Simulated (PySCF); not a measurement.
# C6F6: the cost of one run

Computed with PySCF 2.14.0. Level: levels as typed in each script, gas phase, geometry from GFN2-xTB.

## Step 1: The starting structure

12 atoms, charge 0, spin multiplicity 1.

Bond lengths: F1–C2 1.330 Å, C2–C3 1.393 Å, C2–C11 1.393 Å, C3–F4 1.330 Å, C3–C5 1.393 Å, C5–F6 1.330 Å, C5–C7 1.393 Å, C7–F8 1.330 Å, C7–C9 1.393 Å, C9–F10 1.330 Å, C9–C11 1.393 Å, C11–F12 1.330 Å. Angles: F1–C2–C3 120.0°, F1–C2–C11 120.0°, C3–C2–C11 120.0°, C2–C3–F4 120.0°, C2–C3–C5 120.0°, F4–C3–C5 120.0°, C3–C5–F6 120.0°, C3–C5–C7 120.0°, F6–C5–C7 120.0°, C5–C7–F8 120.0°, C5–C7–C9 120.0°, F8–C7–C9 120.0°, C7–C9–F10 120.0°, C7–C9–C11 120.0°, F10–C9–C11 120.0°, C2–C11–C9 120.0°, C2–C11–F12 120.0°, C9–C11–F12 120.0°.

As a file:

| atom | x (Å) | y (Å) | z (Å) |
| --- | --- | --- | --- |
| F1 | 1.92518 | 1.92516 | 0.00000 |
| C2 | 0.98497 | 0.98506 | 0.00000 |
| C3 | -0.36050 | 1.34556 | 0.00000 |
| F4 | -0.70471 | 2.62982 | 0.00000 |
| C5 | -1.34554 | 0.36058 | 0.00000 |
| F6 | -2.62985 | 0.70461 | 0.00000 |
| C7 | -0.98497 | -0.98506 | 0.00000 |
| F8 | -1.92518 | -1.92516 | 0.00000 |
| C9 | 0.36060 | -1.34554 | 0.00000 |
| F10 | 0.70465 | -2.62984 | 0.00000 |
| C11 | 1.34557 | -0.36048 | 0.00000 |
| F12 | 2.62983 | -0.70468 | 0.00000 |

## Step 2: Response to an electric field (PBE/def2-svp)

Contents of input.py:

```python
import numpy as np
from pyscf import gto, scf, dft
from pyscf.scf import atom_ks, atom_hf
from scipy.linalg import block_diag

def solve(mol, dm0=None, hcore=None):
    mf = (dft.UKS if mol.spin else dft.RKS)(mol, xc='pbe')
    mf.grids.level = 3
    mf = mf.density_fit(auxbasis='def2-universal-jkfit')
    mf.conv_tol, mf.max_cycle = 1e-8, 80
    if hcore is not None:
        mf.get_hcore = lambda *args: hcore
    mf.kernel(dm0)
    if not mf.converged:
        mf = mf.newton().run(mf.mo_coeff, mf.mo_occ, max_cycle=30)
    assert mf.converged, 'SCF not converged'
    return mf

mol = gto.M(atom='''
F      1.92518     1.92516     0.00000
C      0.98497     0.98506     0.00000
C     -0.36050     1.34556     0.00000
F     -0.70471     2.62982     0.00000
C     -1.34554     0.36058     0.00000
F     -2.62985     0.70461     0.00000
C     -0.98497    -0.98506     0.00000
F     -1.92518    -1.92516     0.00000
C      0.36060    -1.34554     0.00000
F      0.70465    -2.62984     0.00000
C      1.34557    -0.36048     0.00000
F      2.62983    -0.70468     0.00000
''', basis='def2-svp', charge=0, spin=0, verbose=4)
field = np.array([-0.0, -0.004, -0.0])  # atomic units
mol.set_common_orig(mol.atom_charges() @ mol.atom_coords() / mol.atom_charges().sum())
mf = solve(mol)
out = dict(dm0=mf.make_rdm1(), d0=mf.dip_moment(unit='AU'), e0=mf.e_tot)
for name, sign in (('p', 1), ('m', -1)):
    h = mf.get_hcore() + sign * np.einsum('x,xij->ij', field, mol.intor('int1e_r'))
    mi = solve(mol, mf.make_rdm1(), h)
    out.update({'dm' + name: mi.make_rdm1(), 'd' + name: mi.dip_moment(unit='AU'), 'e' + name: mi.e_tot})
# spherically averaged free atoms, for the promolecule
atm = atom_ks.get_atm_nrks(mol, xc='pbe')
pro = block_diag(*[(atm[a[0]][2] * atm[a[0]][3]) @ atm[a[0]][2].T for a in mol._atom])
np.savez('result.npz', pro=pro, **out)
```

The run is started by

```bash
> OMP_NUM_THREADS=1 python input.py
```

**Question.** How long does this run take on 1 thread of AMD EPYC 9R14 (Zen 4), shared host, and how much memory does it need?

About 54 s, with a peak of 0.65 GiB.
